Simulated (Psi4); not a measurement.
**C5H12Si (vinyltrimethylsilane), step by step**

Wanted: a structure relaxation (singlet C5H12Si, PBE0/def2-SVP), then the energy (doublet C5H12Si+, UPBE0/def2-SVP), then a geometry optimisation (doublet C5H12Si+, UPBE0/def2-SVP) of C5H12Si. 

The results are computed with Psi4 1.11.

**1. Starting point**

C5H12Si has 18 atoms, charge 0, and is taken as a singlet. SMILES: `C=C[Si](C)(C)C`. Geometry: relaxed at PBE0-D4/def2-TZVP. This is one conformer, not always the lowest. The run starts from this shape.

Some bond lengths: C1–C2 1.330 Å, C2–Si3 1.869 Å, Si3–C4 1.873 Å, Si3–C5 1.875 Å, Si3–C6 1.875 Å, C1–H7 1.087 Å, C1–H8 1.087 Å, C2–H9 1.091 Å, C4–H10 1.093 Å, C4–H11 1.093 Å, C4–H12 1.093 Å, C5–H13 1.093 Å, C5–H14 1.094 Å, C5–H15 1.093 Å, C6–H16 1.093 Å, C6–H17 1.093 Å. Some angles: C1–C2–Si3 124.8°, C2–Si3–C4 109.7°, C2–Si3–C5 108.9°, C2–Si3–C6 108.9°, C4–Si3–C5 110.1°, C4–Si3–C6 110.1°, C5–Si3–C6 109.2°, C1–C2–H9 117.2°, Si3–C2–H9 118.0°, C2–C1–H7 122.5°.

**2. A geometry optimisation at PBE0/def2-SVP (density fitting) (run 1)**

Input file job.dat:

```
memory 1.6 GB

molecule m {
  0 1
  C     -4.65528362    -1.05985290     0.83357709
  C     -3.02356180     0.07834805    -0.70343165
  Si     0.47245043     0.18517426    -0.21021313
  C      1.31103529    -1.54441647     2.76141899
  C      1.49537808     3.57035405     0.02330032
  C      2.06949577    -1.32743812    -2.98905540
  H     -6.67798977    -1.07776750     0.47621098
  H     -4.04066909    -2.03440356     2.53366920
  H     -3.79644089     1.01412152    -2.37064253
  H      0.41298075    -0.69026026     4.41373882
  H      3.35435836    -1.49838274     3.06509798
  H      0.73593494    -3.52619115     2.67165700
  H      0.60832174     4.50382207     1.63786343
  H      3.54469157     3.71108196     0.24989738
  H      0.97696951     4.62293150    -1.67739650
  H      1.52606723    -3.31187731    -3.16738885
  H      1.56061142    -0.37306973    -4.74950536
  H      4.12557449    -1.24213588    -2.79881667
  units au
  symmetry c1
}

set {
  basis def2-SVP
}

energy_value = optimize('pbe0')
print_variables()
```

Started as:

```
$ psi4 -i job.dat -o job.out -n 1
```

job.out:

```text
[...]
  Running in c1 symmetry.
[...]
  Nuclear repulsion =  299.871505793310973
[...]
  Multiplicity = 1
[...]
  Nalpha       = 28
  Nbeta        = 28
[...]
    Number of basis functions: 148
[...]
   @DF-RKS iter   1:  -486.03918742575655   -2.76096e-01   7.20593e-03 DIIS/ADIIS
[...]
   @DF-RKS iter   7:  -486.65690597280536   -8.75389e-12   4.84754e-09 DIIS
[...]
  @DF-RKS Final Energy:  -486.65690597280536
   => Energetics <=
    Nuclear Repulsion Energy =            297.8993727819642459
    One-Electron Energy =               -1257.0665853983391571
    Two-Electron Energy =                 511.9930094775986618
    DFT Exchange-Correlation Energy =     -39.4827028340291761
    Empirical Dispersion Energy =           0.0000000000000000
    VV10 Nonlocal Energy =                  0.0000000000000000
    Total Energy =                       -486.6569059728053617
[...]
 Multipole Moments:
 ------------------------------------------------------------------------------------
     Multipole            Electronic (a.u.)      Nuclear  (a.u.)        Total (a.u.)
 ------------------------------------------------------------------------------------
 L = 1.  Multiply by 2.5417464519 to convert [e a0] to [Debye]
 Dipole X            :         -2.1860247            2.2550725            0.0690478
 Dipole Y            :          0.0520671           -0.0533283           -0.0012612
 Dipole Z            :         -0.5009674            0.5161817            0.0152143
 Magnitude           :                                                    0.0707154
[...]
  -Total Gradient:
     Atom            X                  Y                   Z
    ------   -----------------  -----------------  -----------------
       1        0.000087596827     0.000011835138     0.000000208442
       2       -0.000026661792     0.000069776907    -0.000119880150
       3        0.000016401952    -0.000033518619     0.000062099973
       4       -0.000056161601    -0.000000879700    -0.000003039971
       5        0.000016556434    -0.000009979453     0.000010938888
       6        0.000018562921    -0.000001561433     0.000014844963
       7       -0.000021633413    -0.000002538093    -0.000002214682
       8        0.000007994951    -0.000002503172     0.000005285745
       9       -0.000073881619    -0.000024183375     0.000025097575
      10        0.000004961074     0.000006629372     0.000015503908
      11        0.000026562189     0.000006737756    -0.000011866437
      12        0.000007194965    -0.000016602029     0.000001626015
[...]
```

On the terminal:

```text
Optimizer: Optimization complete!
```

Wall time 47 s (1 thread of AMD EPYC 9R45 (Zen 5), shared host); peak memory 1.1 GiB.

Step by step:

| step | energy from the first frame kept (eV) | largest force (eV/Å) |
| --- | --- | --- |
| 0 | 0.0000 | 0.3475 |
| 1 | -0.0231 | 0.0817 |
| 2 | -0.0232 | 0.0073 |

After the run. Some bond lengths: C1–C2 1.338 Å, C2–Si3 1.881 Å, Si3–C4 1.883 Å, Si3–C5 1.886 Å, Si3–C6 1.886 Å, C1–H7 1.097 Å, C1–H8 1.096 Å, C2–H9 1.100 Å, C4–H10 1.102 Å, C4–H11 1.102 Å, C4–H12 1.102 Å, C5–H13 1.101 Å, C5–H14 1.102 Å, C5–H15 1.102 Å, C6–H16 1.101 Å, C6–H17 1.102 Å. Some angles: C1–C2–Si3 125.2°, C2–Si3–C4 109.8°, C2–Si3–C5 108.9°, C2–Si3–C6 108.9°, C4–Si3–C5 110.0°, C4–Si3–C6 110.0°, C5–Si3–C6 109.1°, C1–C2–H9 117.1°, Si3–C2–H9 117.8°, C2–C1–H7 122.4°.

**3. The doublet cation: a single-point energy at UPBE0/def2-SVP (density fitting) (run 2)**

Input file c5h12si.py:

```python
import psi4

psi4.set_memory('1600 MB')
psi4.set_num_threads(1)
psi4.core.set_output_file('run.log', False)

m = psi4.geometry("""
1 2
C     -2.483866    -0.563735     0.443157
C     -1.609873     0.039723    -0.371394
Si     0.252427     0.098022    -0.111104
C      0.704715    -0.821043     1.469249
C      0.796617     1.899666     0.011206
C      1.102044    -0.705182    -1.590989
H     -3.562580    -0.569252     0.246375
H     -2.164004    -1.085650     1.352787
H     -2.018806     0.539602    -1.262185
H      0.225117    -0.367818     2.351301
H      1.794291    -0.793385     1.630869
H      0.401379    -1.878966     1.421965
H      0.320973     2.400046     0.869430
H      1.888975     1.975650     0.135709
H      0.523476     2.459714    -0.897516
H      0.809290    -1.762333    -1.690477
H      0.834169    -0.192993    -2.529040
H      2.198532    -0.664048    -1.488319
units angstrom
symmetry c1
""")

psi4.set_options({
    'basis': 'def2-SVP',
    'reference': 'uks',
})

e_tot = psi4.energy("pbe0", molecule=m)
print(f'pbe0 energy: {e_tot:.10f} Eh')
```

Started as:

```
$ python c5h12si.py
```

run.log:

```text
[...]
  Running in c1 symmetry.
[...]
  Nuclear repulsion =  297.899373805494974
[...]
  Multiplicity = 2
[...]
  Nalpha       = 28
  Nbeta        = 27
[...]
    Number of basis functions: 148
[...]
   @DF-UKS iter   1:  -485.84846343443581   -1.62211e-01   6.27268e-03 DIIS/ADIIS
[...]
   @DF-UKS iter  11:  -486.31028200066078   -3.78447e-08   3.80981e-07 DIIS
[...]
   @S^2 Observed:                7.580342115E-01
[...]
    Orbital Energies [Eh]
    ---------------------
    Alpha Occupied:
       1A    -66.421854     2A    -10.491340     3A    -10.468185
       4A    -10.404137     5A    -10.404113     6A    -10.372850
       7A     -5.513045     8A     -3.851389     9A     -3.850397
      10A     -3.848752    11A     -1.022431    12A     -0.910884
      13A     -0.873257    14A     -0.853976    15A     -0.802564
      16A     -0.703509    17A     -0.672200    18A     -0.624814
      19A     -0.596717    20A     -0.591385    21A     -0.590746
      22A     -0.579217    23A     -0.559337    24A     -0.558960
      25A     -0.543326    26A     -0.516643    27A     -0.505417
      28A     -0.486773
    Alpha Virtual:
[...]
  @DF-UKS Final Energy:  -486.31028200066078
   => Energetics <=
    Nuclear Repulsion Energy =            297.8993738054949745
    One-Electron Energy =               -1245.9214802541378049
    Two-Electron Energy =                 500.9573025733515692
    DFT Exchange-Correlation Energy =     -39.2454781253695160
    Empirical Dispersion Energy =           0.0000000000000000
    VV10 Nonlocal Energy =                  0.0000000000000000
    Total Energy =                       -486.3102820006607772
[...]
 Multipole Moments:
 ------------------------------------------------------------------------------------
     Multipole            Electronic (a.u.)      Nuclear  (a.u.)        Total (a.u.)
 ------------------------------------------------------------------------------------
 L = 1.  Multiply by 2.5417464519 to convert [e a0] to [Debye]
 Dipole X            :         -3.2613316            2.2550708           -1.0062608
 Dipole Y            :          0.0366353           -0.0533285           -0.0166932
 Dipole Z            :         -0.6808442            0.5161830           -0.1646612
 Magnitude           :                                                    1.0197807
[...]
```

The script printed:

```text
pbe0 energy: -486.3102820007 Eh
```

It took 25 s on 1 thread of AMD EPYC 9R45 (Zen 5), shared host; peak memory 0.93 GiB.

**4. The doublet cation: a structure relaxation at UPBE0/def2-SVP (density fitting) (run 3)**

Input file input.inp:

```
memory 1.6 GB

molecule molecule1 {
  1 2
  C
  C 1 1.338476
  Si 2 1.881306 1 125.18035
  C 3 1.883285 2 109.79838 1 0.00403
  C 3 1.886007 2 108.91716 1 -120.53573
  C 3 1.886013 2 108.91542 1 120.53986
  H 1 1.09653 2 122.37259 3 -179.99755
  H 1 1.096419 7 115.68889 2 -179.99872
  H 2 1.100279 1 117.05484 8 179.99983
  H 4 1.101564 3 111.50492 2 -60.45883
  H 4 1.101845 10 107.62297 3 121.19693
  H 4 1.101567 10 108.03621 11 115.94193
  H 5 1.101438 3 111.09428 2 61.41608
  H 5 1.102053 13 107.9803 3 -122.00211
  H 5 1.101833 13 107.73755 14 -116.05268
  H 6 1.10144 3 111.09342 2 -61.43595
  H 6 1.101832 16 107.73665 3 -121.94415
  H 6 1.102052 16 107.98024 17 -116.05286
  units angstrom
  symmetry c1
}

set basis def2-SVP
set reference uks
set geom_maxiter 50

opt('pbe0')
print_variables()
```

Started as:

```
$ psi4 -i input.inp -o input.out -n 1
```

input.out:

```text
[...]
  Running in c1 symmetry.
[...]
  Nuclear repulsion =  297.899362438134744
[...]
  Multiplicity = 2
[...]
  Nalpha       = 28
  Nbeta        = 27
[...]
    Number of basis functions: 148
[...]
   @DF-UKS iter   1:  -485.84846334526048   -1.62212e-01   6.27268e-03 ADIIS/DIIS
[...]
   @DF-UKS iter  10:  -486.32706782581391   -8.64020e-12   6.78014e-09 DIIS
[...]
   @S^2 Observed:                7.619827656E-01
[...]
  @DF-UKS Final Energy:  -486.32706782581391
   => Energetics <=
    Nuclear Repulsion Energy =            298.4798604109873850
    One-Electron Energy =               -1247.0007562115229121
    Two-Electron Energy =                 501.4205724794193202
    DFT Exchange-Correlation Energy =     -39.2267445046977059
    Empirical Dispersion Energy =           0.0000000000000000
    VV10 Nonlocal Energy =                  0.0000000000000000
    Total Energy =                       -486.3270678258139128
[...]
 Multipole Moments:
 ------------------------------------------------------------------------------------
     Multipole            Electronic (a.u.)      Nuclear  (a.u.)        Total (a.u.)
 ------------------------------------------------------------------------------------
 L = 1.  Multiply by 2.5417464519 to convert [e a0] to [Debye]
 Dipole X            :         -0.5663663            0.7822315            0.2158651
 Dipole Y            :          2.1912285           -1.6433821            0.5478463
 Dipole Z            :         -1.5287045            0.8908966           -0.6378079
 Magnitude           :                                                    0.8680624
[...]
  -Total Gradient:
     Atom            X                  Y                   Z
    ------   -----------------  -----------------  -----------------
       1        0.000003447102    -0.000011857093     0.000059171302
       2        0.000002824480     0.000008105611    -0.000035124118
       3        0.000019290628    -0.000002515135     0.000022492372
       4        0.000013082471    -0.000032988239     0.000016196973
       5       -0.000048275607     0.000017437968     0.000006155095
       6        0.000035819187     0.000035077727    -0.000019089124
       7        0.000011892941     0.000001388682    -0.000012129166
       8       -0.000010091614     0.000005417883    -0.000006856665
       9       -0.000008039305    -0.000013417883     0.000001822950
      10       -0.000012642358     0.000013587271     0.000000821560
      11       -0.000010698639    -0.000002445539    -0.000012775194
      12       -0.000006889093     0.000014508164    -0.000002717763
[...]
```

The script printed:

```text
Optimizer: Optimization complete!
```

It took 16 min on 1 thread of AMD EPYC 9R45 (Zen 5), shared host; peak memory 1.1 GiB.

The path in brief:

| step | energy from the first frame kept (eV) | largest force (eV/Å) |
| --- | --- | --- |
| 0 | 0.0000 | 3.2488 |
| 2 | -0.2024 | 0.2612 |
| 4 | -0.2081 | 0.1622 |
| 6 | -0.2142 | 0.0505 |
| 8 | -0.2157 | 0.0322 |
| 10 | -0.2157 | 0.0119 |
| 12 | -0.2159 | 0.0546 |
| 14 | 0.0696 | 2.7786 |
| 16 | 5.3343 | 42.1094 |
| 18 | -0.2222 | 2.3052 |
| 20 | -0.0826 | 2.0075 |
| 22 | -0.4375 | 0.3966 |
| 24 | -0.4510 | 0.1893 |
| 26 | -0.4558 | 0.1087 |
| 28 | -0.4567 | 0.0201 |
| 30 | -0.4568 | 0.0031 |

After the run. Some bond lengths: C1–C2 1.357 Å, C2–Si3 1.902 Å, Si3–C4 1.853 Å, Si3–C5 1.850 Å, Si3–C6 1.959 Å, C1–H7 1.100 Å, C1–H8 1.097 Å, C2–H9 1.101 Å, C4–H10 1.102 Å, C4–H11 1.102 Å, C4–H12 1.100 Å, C5–H13 1.102 Å, C5–H14 1.102 Å, C5–H15 1.100 Å, C6–H16 1.096 Å, C6–H17 1.097 Å. Some angles: C1–C2–Si3 124.1°, C2–Si3–C4 114.3°, C2–Si3–C5 111.8°, C2–Si3–C6 88.4°, C4–Si3–C5 116.6°, C4–Si3–C6 110.9°, C5–Si3–C6 111.3°, C1–C2–H9 120.7°, Si3–C2–H9 115.1°, C2–C1–H7 120.6°.

**5. Outcome**

| quantity | value |
| --- | --- |
| run 1, PBE0/def2-SVP: total energy at the end | -486.65691 Eh |
| run 1, PBE0/def2-SVP: dipole moment | 0.18 D |
| run 1, PBE0/def2-SVP: HOMO energy | -7.52 eV |
| run 1, PBE0/def2-SVP: LUMO energy | 0.05 eV |
| run 1, PBE0/def2-SVP: HOMO–LUMO gap | 7.57 eV |
| doublet cation, run 2: total energy | -486.31028 Eh |
| doublet cation, run 2: HOMO energy (highest over α and β) | -13.10 eV |
| doublet cation, run 2: LUMO energy (lowest over α and β) | -11.29 eV |
| doublet cation, run 2: ⟨S²⟩ | 0.758 |
| doublet cation, run 3: total energy at the end | -486.32707 Eh |
| doublet cation, run 3: HOMO energy (highest over α and β) | -12.86 eV |
| doublet cation, run 3: LUMO energy (lowest over α and β) | -9.91 eV |
| doublet cation, run 3: ⟨S²⟩ | 0.762 |
| adiabatic ionisation energy (to the doublet cation, no zero-point term) | 8.975 eV |

**Reading.** The adiabatic ionisation energy (to the doublet cation, no zero-point term) is 8.98 eV (866 kJ/mol). The optimisation (run 1, PBE0/def2-SVP) took 3 steps and changed the energy by -0.023 eV. The optimisation (doublet cation, run 3) took 31 steps and changed the energy by -0.457 eV.
